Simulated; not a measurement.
# Li on GdIn (100), part 2 of 4

This session takes GdIn and sets out to cut and relax a (100) slab, then find where and how strongly Li adsorbs.

DFT PBE+U, scalar-relativistic, plane waves, PAW.

**5. Relaxing the clean slab**

input.yaml reads:

```yaml
crystal:
  lattice:
    - [3.8114448418, 0.0, 0.0]
    - [0.0, 3.8114448418, 0.0]
    - [0.0, 0.0, 22.7171672627]
  atoms:
    - { symbol: In, position: [0.5, 0.5, 0.3741663695] }
    - { symbol: Gd, position: [0.0, 0.0, 0.4580554565], spin: 7.92 }
    - { symbol: In, position: [0.5, 0.5, 0.5419445435] }
    - { symbol: Gd, position: [0.0, 0.0, 0.6258336305], spin: 7.92 }
basis:
  ecutwfc: 420
kpoints:
  mp_grid: { grid: [7, 7, 1] }
hamiltonian:
  xc: pbe
  hubbard: { sites: [{ species: Gd, l: f, u_eff: 6.0 }] }
scf:
  occupations: { method: gaussian, width: 0.1 }
  lower_state_search: "off"
output:
  forces: true
  eigenvalues: true
  populations: true
  write_density: true
  write_potential: true
  elf: true
  volumetric_format: npy
magnetization:
  spin_polarized: true
relax:
  adjacent_minimum: "off"
  f_tol: 0.03
  max_steps: 70
  constraints: [{ sites: [0, 1] }]
efield:
  axis: 3
  dipole_correction: true
  ramp_width: 0.04
```

The run is started by

```
dft run input.yaml --threads 4 --pin off --max-ram 10240MiB --backend cpu --events-out ev --progress --plain --runs-dir out
```

What it wrote:

```text
Warning: RAYON_NUM_THREADS=4 ignored (pool sized by the plan → 4); use --threads N
In: projections on atomic orbitals take those of the free atom [Kr] 4d10 5s2 5p1, of charge +0.00 (hamiltonian.pseudopotentials.projection_atoms); the dataset's partial waves leave at most 3.8e-6 of an orbital's norm unspanned inside its sphere
Gd: projections on atomic orbitals take those of the free atom [Kr 4d10] 4f7 5s2 5p6 5d1 6s2, of charge +0.00 (hamiltonian.pseudopotentials.projection_atoms); the dataset's partial waves leave at most 2.5e-4 of an orbital's norm unspanned inside its sphere
Engine: dft, aarch64-unknown-linux-gnu
Pseudopotentials: kind: paw
Pseudopotential: In, paw, valence charge 13, recommended cutoff 420 eV (normal), In.paw
Pseudopotential: Gd, paw, valence charge 18, recommended cutoff 420 eV (normal), Gd.paw
Functional definition: PBE
  parameter kappa = 0.804
  parameter beta = 0.06672455060314922
  exchange = pbe_x(kappa = kappa, mu = beta*pi^2/3)
  correlation = pbe_c(beta = beta)
Crystal: 4 atoms, lattice volume = 330.015 Å³
Basis set: ecut = 420 eV, 6459 PW (Γ), exchange–correlation on 54×54×320 points (8 copies of the dense FFT grid, shifted against one another)
Bands: 47, of which v1, the nominal top of the filled ones, is band 31 counted from 1 (30 counted from 0)
Symmetry: 8 space group operations
k-points: 10 of 49
Non-local potential: In, projectors of the file, l = 0: 2, l = 1: 2, l = 2: 2, l = 3: 2
Non-local potential: Gd, projectors of the file, l = 0: 3, l = 1: 2, l = 2: 2, l = 3: 3
PAW form: soft (Blöchl's): semilocal exchange-correlation on the pseudo side does not see the compensation charge
PAW one-centre angular grid: In, 590 points (default); XC on 64 Gauss nodes
PAW one-centre angular grid: Gd, 590 points (default); XC on 64 Gauss nodes
Initial density: superposition of atomic densities (neutral atoms: chi_scale 0, normalization atom)
Starting moments: Σ|m| = 15.84 μB on 2 of 4 sites
Initial wavefunctions: pseudopotential atomic-orbital guess
Functional: x = pbe(κ = 0.804, μ = 0.2195149727645171), c = pbe(β = 0.06672455060314922)
SCF iter   1: F=—  HF=-29856.198986 eV  |F-HF|=—  |Δ(HF+E_count)|=         —  Δρ=1.21e-1 (↑9.55e-2 ↓1.21e-1)  dr2=1.27e1  dr2_m=3.53e1  M=15.957 μB ∫|m|=16.081 μB  β_m=1.00  ethr=3.10e-3  p=0.000 e·Å  D=1.70e-8 V/Å  ΔV_dip=-0.00 eV  dr2_dipole=9.26e-1  V_vac-E_F(+/−)=5.53/5.53 eV  ⟨swp⟩=8.2  Hψ=3858  notcnv=0
efield: sawtooth ramp at fractional position 0.9800 (placed from the atoms, in the widest stretch of the axis that holds none; the zero of the levels goes with the place), width 0.0400; the density the first Hamiltonian is built on has a dipole p = 0.000 e·Å; the dipole correction subtracts the counter field D = 1.70e-8 V/Å, which shifts the + side's vacuum level by -0.00 eV against the − side's; the planar-averaged density in the ramp window peaks in size at 5.3e-8 e/Å³
preconditioner: auto → none  [metal: Δε(μ)=0.039 eV  Ē_g=14.127 eV  σ=0.100 eV  W_gap=0.22  n_scr=50 (ndim 8)  ℏωp=15.6 eV  f_vac=0.562  D(μ)=4.99/eV (n_scr^D=14)  sad-step TF]
SCF iter   2: F=—  HF=-29849.526216 eV  |F-HF|=—  |Δ(HF+E_count)|=    6.67e0  Δρ=1.80e-2 (↑6.86e-3 ↓1.80e-2)  dr2=8.40e0  dr2_m=2.48e-1  M=15.316 μB ∫|m|=15.556 μB  β_m=0.30  ethr=3.10e-3  p=0.000 e·Å  D=2.44e-6 V/Å  ΔV_dip=-0.00 eV  dr2_dipole=9.66e-1  V_vac-E_F(+/−)=5.44/5.44 eV  ⟨swp⟩=2.9  Hψ=2216  notcnv=0  defer=51  κ⁻¹=1.0e0(r=1)
SCF iter   3: F=—  HF=-29866.835791 eV  |F-HF|=—  |Δ(HF+E_count)|=    1.73e1  Δρ=8.07e-2 (↑2.54e-2 ↓8.07e-2)  dr2=3.48e2  dr2_m=3.78e0  M=13.339 μB ∫|m|=13.563 μB  β_m=0.30  ethr=3.10e-3  p=0.594 e·Å  D=3.26e-1 V/Å  ΔV_dip=-7.40 eV  dr2_dipole=1.42e2  V_vac-E_F(+/−)=1.59/8.99 eV  ⟨swp⟩=8.6  Hψ=3894  notcnv=0  defer=96  κ⁻¹=9.9e-4(r=2)
SCF iter   4: F=—  HF=-29857.974317 eV  |F-HF|=—  |Δ(HF+E_count)|=    8.86e0  Δρ=2.50e-2 (↑2.32e-2 ↓2.50e-2)  dr2=1.33e0  dr2_m=1.72e0  M=15.546 μB ∫|m|=15.687 μB  β_m=0.30  ethr=3.10e-3  p=0.069 e·Å  D=3.76e-2 V/Å  ΔV_dip=-0.85 eV  dr2_dipole=2.86e-3  V_vac-E_F(+/−)=3.34/4.19 eV  ⟨swp⟩=5.6  Hψ=2773  notcnv=0  defer=55  κ⁻¹=2.6e-4(r=3)
SCF iter   5: F=—  HF=-29858.959922 eV  |F-HF|=—  |Δ(HF+E_count)|=   9.86e-1  Δρ=1.79e-2 (↑1.52e-2 ↓1.79e-2)  dr2=2.79e-1  dr2_m=8.20e-1  M=15.426 μB ∫|m|=15.581 μB  β_m=0.30  ethr=2.14e-3  p=0.056 e·Å  D=3.05e-2 V/Å  ΔV_dip=-0.69 eV  dr2_dipole=2.45e-2  V_vac-E_F(+/−)=3.81/4.50 eV  ⟨swp⟩=3.7  Hψ=1684  notcnv=0  defer=51  κ⁻¹=5.9e-5(r=4)
SCF iter   6: F=—  HF=-29859.454625 eV  |F-HF|=—  |Δ(HF+E_count)|=   4.95e-1  Δρ=1.24e-2 (↑1.12e-2 ↓1.24e-2)  dr2=5.49e-2  dr2_m=4.18e-1  M=15.560 μB ∫|m|=15.711 μB  β_m=0.30  ethr=4.49e-4  p=0.055 e·Å  D=3.02e-2 V/Å  ΔV_dip=-0.69 eV  dr2_dipole=4.94e-5  V_vac-E_F(+/−)=3.40/4.09 eV  ⟨swp⟩=3.5  Hψ=1541  notcnv=0  defer=51  κ⁻¹=2.3e-5(r=5)
SCF iter   7: F=—  HF=-29859.708826 eV  |F-HF|=—  |Δ(HF+E_count)|=   2.54e-1  Δρ=8.53e-3 (↑8.15e-3 ↓8.53e-3)  dr2=3.83e-3  dr2_m=2.10e-1  M=15.569 μB ∫|m|=15.727 μB  β_m=1.00  ethr=8.86e-5  p=0.046 e·Å  D=2.51e-2 V/Å  ΔV_dip=-0.57 eV  dr2_dipole=4.60e-4  V_vac-E_F(+/−)=3.44/4.01 eV  ⟨swp⟩=2.7  Hψ=1665  notcnv=0  defer=50  κ⁻¹=1.9e-6(r=6)
SCF iter   8: F=—  HF=-29859.748479 eV  |F-HF|=—  |Δ(HF+E_count)|=   3.97e-2  Δρ=7.81e-4 (↑7.81e-4 ↓4.23e-4)  dr2=9.84e-3  dr2_m=8.36e-4  M=15.633 μB ∫|m|=15.811 μB  β_m=0.30  ethr=6.17e-6  p=0.040 e·Å  D=2.20e-2 V/Å  ΔV_dip=-0.50 eV  dr2_dipole=2.70e-3  V_vac-E_F(+/−)=3.45/3.95 eV  ⟨swp⟩=2.6  Hψ=1796  notcnv=0  defer=50  κ⁻¹=5.7e-7(r=7)
SCF iter   9: F=—  HF=-29859.861898 eV  |F-HF|=—  |Δ(HF+E_count)|=   1.13e-1  Δρ=4.27e-4 (↑4.27e-4 ↓3.12e-4)  dr2=5.97e-4  dr2_m=3.02e-4  M=15.617 μB ∫|m|=15.799 μB  β_m=1.20  ethr=6.17e-6  p=0.037 e·Å  D=2.03e-2 V/Å  ΔV_dip=-0.46 eV  dr2_dipole=5.30e-5  V_vac-E_F(+/−)=3.46/3.92 eV  ⟨swp⟩=2.0  Hψ=1702  notcnv=0  defer=50
Mixer restart at iter 9: flushing history
spin-set hold released at iteration 9 (site moments contracting): the magnetisation degrees of freedom join the quasi-Newton model from the next iteration; the mixer history was flushed
SCF iter  10: F=—  HF=-29859.918105 eV  |F-HF|=—  |Δ(HF+E_count)|=   5.62e-2  Δρ=2.56e-4 (↑2.56e-4 ↓2.43e-4)  dr2=9.10e-3  dr2_m=9.09e-5  M=15.642 μB ∫|m|=15.832 μB  β_m=1.20  ethr=9.64e-7  p=0.041 e·Å  D=2.26e-2 V/Å  ΔV_dip=-0.51 eV  dr2_dipole=4.14e-3  V_vac-E_F(+/−)=3.44/3.95 eV  ⟨swp⟩=2.9  Hψ=1757  notcnv=0  defer=50  κ⁻¹=1.0e0(r=1)
SCF iter  11: F=—  HF=-29859.923663 eV  |F-HF|=—  |Δ(HF+E_count)|=   5.56e-3  Δρ=2.40e-4 (↑1.77e-4 ↓2.40e-4)  dr2=8.86e-3  dr2_m=5.75e-5  M=15.614 μB ∫|m|=15.809 μB  β_m=1.20  ethr=9.64e-7  p=0.035 e·Å  D=1.92e-2 V/Å  ΔV_dip=-0.44 eV  dr2_dipole=4.11e-3  V_vac-E_F(+/−)=3.46/3.90 eV  ⟨swp⟩=2.4  Hψ=1130  notcnv=0  defer=50  κ⁻¹=1.2e-2(r=2)
SCF iter  12: F=—  HF=-29859.964377 eV  |F-HF|=—  |Δ(HF+E_count)|=   4.07e-2  Δρ=7.66e-5 (↑6.47e-5 ↓7.66e-5)  dr2=1.25e-4  dr2_m=6.48e-6  M=15.628 μB ∫|m|=15.825 μB  β_m=1.20  ethr=9.64e-7  p=0.038 e·Å  D=2.07e-2 V/Å  ΔV_dip=-0.47 eV  dr2_dipole=4.37e-5  V_vac-E_F(+/−)=3.45/3.92 eV  ⟨swp⟩=2.2  Hψ=1757  notcnv=0  defer=50  κ⁻¹=6.5e-3(r=3)
SCF iter  13: F=—  HF=-29859.974213 eV  |F-HF|=—  |Δ(HF+E_count)|=   9.84e-3  Δρ=4.51e-5 (↑4.51e-5 ↓4.42e-5)  dr2=2.88e-4  dr2_m=1.98e-6  M=15.627 μB ∫|m|=15.824 μB  β_m=1.20  ethr=2.02e-7  p=0.039 e·Å  D=2.12e-2 V/Å  ΔV_dip=-0.48 eV  dr2_dipole=1.02e-4  V_vac-E_F(+/−)=3.43/3.91 eV  ⟨swp⟩=2.0  Hψ=1736  notcnv=0  defer=50  κ⁻¹=4.1e-3(r=4)
SCF iter  14: F=—  HF=-29859.974770 eV  |F-HF|=—  |Δ(HF+E_count)|=   5.57e-4  Δρ=4.56e-5 (↑4.56e-5 ↓2.69e-5)  dr2=1.31e-4  dr2_m=1.85e-6  M=15.626 μB ∫|m|=15.823 μB  β_m=1.20  ethr=2.02e-7  p=0.039 e·Å  D=2.16e-2 V/Å  ΔV_dip=-0.49 eV  dr2_dipole=1.38e-5  V_vac-E_F(+/−)=3.43/3.92 eV  ⟨swp⟩=2.0  Hψ=1513  notcnv=0  defer=50  κ⁻¹=6.6e-4(r=5)
SCF iter  15: F=—  HF=-29859.974816 eV  |F-HF|=—  |Δ(HF+E_count)|=   4.64e-5  Δρ=1.32e-5 (↑1.32e-5 ↓1.15e-5)  dr2=1.92e-6  dr2_m=6.46e-8  M=15.627 μB ∫|m|=15.823 μB  β_m=1.20  ethr=3.63e-8  p=0.039 e·Å  D=2.16e-2 V/Å  ΔV_dip=-0.49 eV  dr2_dipole=1.27e-8  V_vac-E_F(+/−)=3.42/3.92 eV  ⟨swp⟩=22.8  Hψ=10000  notcnv=0  κ⁻¹=5.7e-5(r=6)
SCF iter  16: F=-29859.974808 eV  HF=-29859.974812 eV  |F-HF|=4.05e-6  |Δ(HF+E_count)|=   3.55e-6  Δρ=6.62e-6 (↑6.62e-6 ↓6.34e-6)  dr2=1.01e-6  dr2_m=1.98e-8  M=15.628 μB ∫|m|=15.822 μB  ethr=3.10e-9  p=0.039 e·Å  D=2.16e-2 V/Å  ΔV_dip=-0.49 eV  dr2_dipole=3.42e-7  V_vac-E_F(+/−)=3.42/3.92 eV  ⟨swp⟩=13.4  Hψ=7509  notcnv=0
SCF 1 converged in 16 iterations: F = -29859.974808 eV  dr2 = 1.01e-6
  Residual-converged pass: ⟨swp⟩=1.1  Hψ=1021  notcnv=0  max |occ|·‖R‖ = 7.0e-9 eV (tolerance 1.0e-8 eV)  dr2=1.01e-6  dr2_m=1.98e-8  dr2_onsite=1.23e-5  max |Δocc| = 1.6e-10
relax step   1: F+E_penalty+E_count = -29859.97480833 eV  Δ(F+E_penalty+E_count) = +0.000e0 eV  max|allowed force component| = 2.436e-1 eV/Å  Δτ_max = 0.0000 Å  (16 SCF iters, dr2 threshold 2.25e-5 eV, accepted)
[... 17 lines left out ...]
relax step   2: F+E_penalty+E_count = -29859.98259587 eV  Δ(F+E_penalty+E_count) = -7.788e-3 eV  max|allowed force component| = 1.397e-2 eV/Å  Δτ_max = 0.0598 Å  (8 SCF iters, dr2 threshold 3.71e-6 eV, accepted)
[... 10 lines left out ...]
relax step   3: F+E_penalty+E_count = -29859.98259644 eV  Δ(F+E_penalty+E_count) = -5.649e-7 eV  max|allowed force component| = 1.384e-2 eV/Å  Δτ_max = 0.0000 Å  (6 SCF iters, accepted)
WARN: The output density's exchange-correlation potential varies sharply where the density is thin. Do not read a vacuum level from v_tot or v_xc, or from such a field of the output density. On a cell that repeats whose density bears no net charge and no dipole along the vacuum's axis use v_es (v_loc + v_h of the components); under efield.dipole_correction with no amplitude use v_es + v_field, which holds any external_charges[].barrier, or the levels of the report's work_function block, which leave it out; under a non-zero efield.amplitude the vacuum is tilted and has no level; on a cell that repeats and bears such a dipole with no correction it is tilted too, and efield.dipole_correction with no amplitude gives each side of its ramp a level where efield: is served; in a cell that repeats whose density bears a net charge (total_charge, or a fill off its count) it is curved and has none; of a slab under crystal.periodic whose density bears no net charge use v_es, which has a level on each side, short of where the two are joined; of another it falls or rises all the way out and has none; of a slab beside external_charges read slab_vacuum_level instead, which it has where they leave it neutral. The grid or the basis barely resolves most such structure, and the values can differ between equally converged runs; as a rule a tighter scf.convergence.dr2_threshold does not remove it. Where the density itself ripples (under the LDA too) a higher basis.ecutwfc lessens it. The files hold the spikes' plane waves up to the density's cutoff. Files: v_tot_of_output_density and the like, and their columns of v_z.tsv (output.write_potential); v_xc_of_output_density and the like, and their columns of v_comp_z.tsv (output.write_potential_components). Measured: with its Gaussian average of σ = 0.25 Å subtracted twice, the exchange-correlation potential is over 0.1 eV at 352 of the grid points where the equally averaged density (valence and model cores) is under 1e-3 e/Å³, and 0.525 eV at the most among them, at an averaged density of 1.6e-8 e/Å³. The input density's (outcome.potential() and, of a run that writes arrays, v_tot and v_xc) is over 0.1 eV, so measured, at 1 points of its own thin density, 0.147 eV at the most. See output.write_potential in the manual, Limitations
SCF converged after 6 iterations
Stability not checked: this state was not tested for a lower state beside it, because the mixer in use, unlike msr1, does not test its closes by its own steps (another_mixer; see scf.mixing.algorithm and scf.lower_state_search)
Magnetization: 15.6213 μB (38.8107 up, 23.1893 down)
Absolute magnetization: 15.8077 μB (∫|ρ↑−ρ↓|, with the PAW one-centre terms)
Spin contamination: 0.0617 ħ² per cell (⟨S²⟩ above its minimum at these occupations)
Per-site moments (μB) at R_I (Å): [(-0.01039310606298339, 1.3615833239739257), (7.285568274339759, 1.3615833239739257), (-0.022873822297907003, 1.3444242139500813), (7.487840763809206, 1.3444242139500813)]
Free energy (F): -29859.982596 eV
Harris-Foulkes:  -29859.982596 eV  (|F-HF|=5.82e-9)
Internal energy: -29859.967112 eV  (E = F + TS)
E sigma→0 (E₀):  -29859.974854 eV
Entropy (-TS):   -0.015484 eV (-3.871 meV/atom)
Fermi energy:    1.805710 eV
Dipole field:    D = 0.022986 V/Å  (p = 0.041921 e·Å, saw-weighted, corrected)
Work function:   Φ+ = 3.4066 eV   Φ− = 3.9288 eV
Levels:          The Fermi level and band energies are counted from a zero that moves with the ramp; work functions are not
--- Per-component energies (eV) ---
  E_band       = -769.265357
  E_kinetic    = 1289.761918
  E_local      = -47084.331834  (includes V_loc(G=0)·N_el)
  E_nonlocal   = 1301.140686
  E_hartree    = 22636.324732
  E_xc         = -897.819775
  E_vxc        = -704.825398  (∫ρ·V_xc dr)
  E_hubbard    = 0.078923  (on-site DFT+U / exact-exchange correction)
  E_vhub       = -41.889769  (the Hubbard potential's part of the band-sum identity)
  E_paw        = -21199.681767  (= ΣΔE_a)
  E_vpaw       = -801.543959  (= ΣTr[D̂ρ^β])
  E_aug_tail   = 0.000052  (compensation charges beyond the density's cutoff)
  E_efield     = 0.000482  (sawtooth field / dipole correction)
  E_vefield    = -0.230469  (∫n·V_field dr)
  E_ewald      = 14094.559470
  E_smearing   = -0.015484  (= −TS)
  E_closure    = -0.000000  (closes the sum)
  Σ components = -29859.982596   (vs F -29859.982596, Δ=0.00e0)
--- Forces (eV/Å), atoms counted from 1 ---
  atom   1  In     0.00000000     0.00000000     0.19572594
  atom   2  Gd     0.00000000     0.00000000    -0.18643253
  atom   3  In     0.00000000     0.00000000    -0.01383729
  atom   4  Gd    -0.00000000     0.00000000     0.00457769
  max |Σ_I F_I| component: 3.38e-5 eV/Å
--- Band table (eV; the first three rows and the last of 20) ---
  k-point 0 ↑: bands = ["-44.4083", "-44.0261", "-21.8584", "-21.6199", "-21.6199", "-21.4080", "-21.2679", "-21.2679", "-12.5683", "-12.5483", "-12.5247", "-12.5247", "-12.4621", "-12.4609", "-12.3899", "-12.3628", "-12.3628", "-12.3568", "-7.1535", "-7.1347", "-7.1189", "-7.1189", "-7.0964", "-7.0860", "-7.0860", "-6.7708", "-6.7568", "-6.7384", "-6.7384", "-6.7188", "-6.7186", "-6.7186", "-5.4995", "-4.1485", "-1.3879", "0.5049", "1.0313", "1.2623", "1.6298", "2.6158", "2.6158", "3.3266", "4.0114", "4.0114", "4.8883", "4.9312", "5.0777"]
[... 3 lines left out ...]
Occupation matrices written to <dir>
--- Relaxed structure (3 steps of the walk, 3 accepted, 0 SCFs on fresh bases) ---
  F+E_penalty+E_count = -29859.98259644 eV   max|allowed force component| = 1.384e-2 eV/Å
  atoms:
    - { symbol: In, position: [0.5, 0.5, 0.37416636950000004] }
    - { symbol: Gd, position: [0.0, 0.0, 0.4580554565] }
    - { symbol: In, position: [0.5, 0.5, 0.5445768325830533] }
    - { symbol: Gd, position: [-6.316272517135826e-35, 0.0, 0.6252527773844813] }
--- Löwdin populations: 4 sites ---
  site symbol       q [e]    m [muB]
     0     In     13.1039    -0.0449
     1     Gd     17.6437     7.5541
     2     In     13.4741    -0.0537
     3     Gd     17.6660     8.1265
  spilling = 0.001810 (of n_electrons = 62.000000)
```

Wall time 32 s (4 threads of Arm Neoverse V2, shared host); peak memory 0.86 GiB.

Step by step:

```
step  E - E(step 1) (eV/cell)  largest force component (eV/Å)
   1                   0.0000                          0.2436
   2                  -0.0078                          0.0140
   3                  -0.0078                          0.0138
```

Step 1 is the start.

The cell repeats along c, and a dipole correction in the vacuum removes the field between the copies.

Atoms 1, 2 (counted from 1; the input counts from 0) are held at their places.

Read from this run: work function 3.41 eV (top face), 3.93 eV (bottom face); dipole along +c 0.042 e·Å per cell.

Plane-averaged electrostatic potential energy of an electron across the slab, counted from the Fermi level:

(z (Å), V (eV)): (2.56, 3.93), (2.84, 3.93), (3.41, 3.93), (3.69, 3.93), (3.98, 3.93), (4.26, 3.93), (4.83, 3.92), (5.11, 3.92), (5.40, 3.91), (5.68, 3.90), (6.25, 3.80), (6.53, 3.68), (6.82, 3.44), (7.10, 2.96), (7.67, -0.07), (7.95, -3.22), (8.23, -5.63), (8.80, -6.19), (9.09, -4.68), (9.37, -3.39), (9.65, -4.80), (10.22, -9.25), (10.51, -9.48), (10.79, -7.97), (11.07, -5.34), (11.64, -3.44), (11.93, -5.34), (12.21, -6.60), (12.49, -6.76), (13.06, -4.29), (13.35, -4.24), (13.63, -6.58), (13.91, -8.80), (14.48, -8.81), (14.77, -6.29), (15.05, -2.87), (15.62, 1.18), (15.90, 2.03), (16.19, 2.57), (16.47, 2.90), (17.04, 3.23), (17.32, 3.30), (17.61, 3.35), (17.89, 3.37), (18.46, 3.40), (18.74, 3.40), (19.03, 3.40), (19.31, 3.40), (19.88, 3.41), (20.16, 3.41)

Per atom:

| atom | moment in the atom's sphere (μB) | Löwdin electrons |
| --- | --- | --- |
| In1 | -0.01 | 13.10 |
| Gd2 | 7.29 | 17.64 |
| In3 | -0.02 | 13.47 |
| Gd4 | 7.49 | 17.67 |

Density in a lattice plane of the grid's cell (edges 3.81 and 22.72 Å, at 0.000 of the third edge), which holds Gd.

Ten even steps from ' ' (0.00 e/Å³) to '@' (12.39 e/Å³):
```
            
            
            
            
            
            
==..      ..
==..      ..
            
            
@@--      --
            
            
            
            
            
            
            
            
            
```
Columns run along the first of these edges and rows up along the second, over one cell in 6 and 20 even steps from the bottom left corner. Atoms in the plane (fractional): Gd at (0.00, 0.46), Gd at (1.00, 0.63).

ELF in the same plane.

Values, 12 rows by 6 columns:
```
0.00 0.00 0.00 0.00 0.00 0.00
0.00 0.00 0.01 0.01 0.01 0.00
0.11 0.12 0.19 0.24 0.19 0.12
0.70 0.40 0.12 0.38 0.12 0.40
0.60 0.29 0.16 0.38 0.16 0.29
0.61 0.29 0.12 0.30 0.12 0.29
0.64 0.33 0.18 0.48 0.18 0.33
0.08 0.15 0.25 0.29 0.25 0.15
0.01 0.01 0.01 0.01 0.01 0.01
0.00 0.00 0.00 0.00 0.00 0.00
0.00 0.00 0.00 0.00 0.00 0.00
0.00 0.00 0.00 0.00 0.00 0.00
```
Columns run along the first of these edges and rows up along the second, over one cell in 6 and 12 even steps from the bottom left corner. Atoms in the plane (fractional): Gd at (0.00, 0.46), Gd at (1.00, 0.63).

Both are smooth fields of the valence electrons: close to the nuclei they are not physical.

Spin density (up less down) in a lattice plane of the grid's cell (edges 3.81 and 22.72 Å, at 0.000 of the third edge), which holds Gd.

Ten even steps from '0' (0.00 e/Å³) to '9' (12.78 e/Å³):
```
000000
000000
000000
000000
000000
000000
200000
200000
000000
000000
910001
000000
000000
000000
000000
000000
000000
000000
000000
000000
```
Columns run along the first of these edges and rows up along the second, over one cell in 6 and 20 even steps from the bottom left corner. Atoms in the plane (fractional): Gd at (0.00, 0.46), Gd at (1.00, 0.63).

Maxima of ELF outside the ion cores: 0.60 outside the outer layer, 2.0 Å from In; 0.51 between the atoms, 2.0 Å from In.

[end of part 2 of 4]
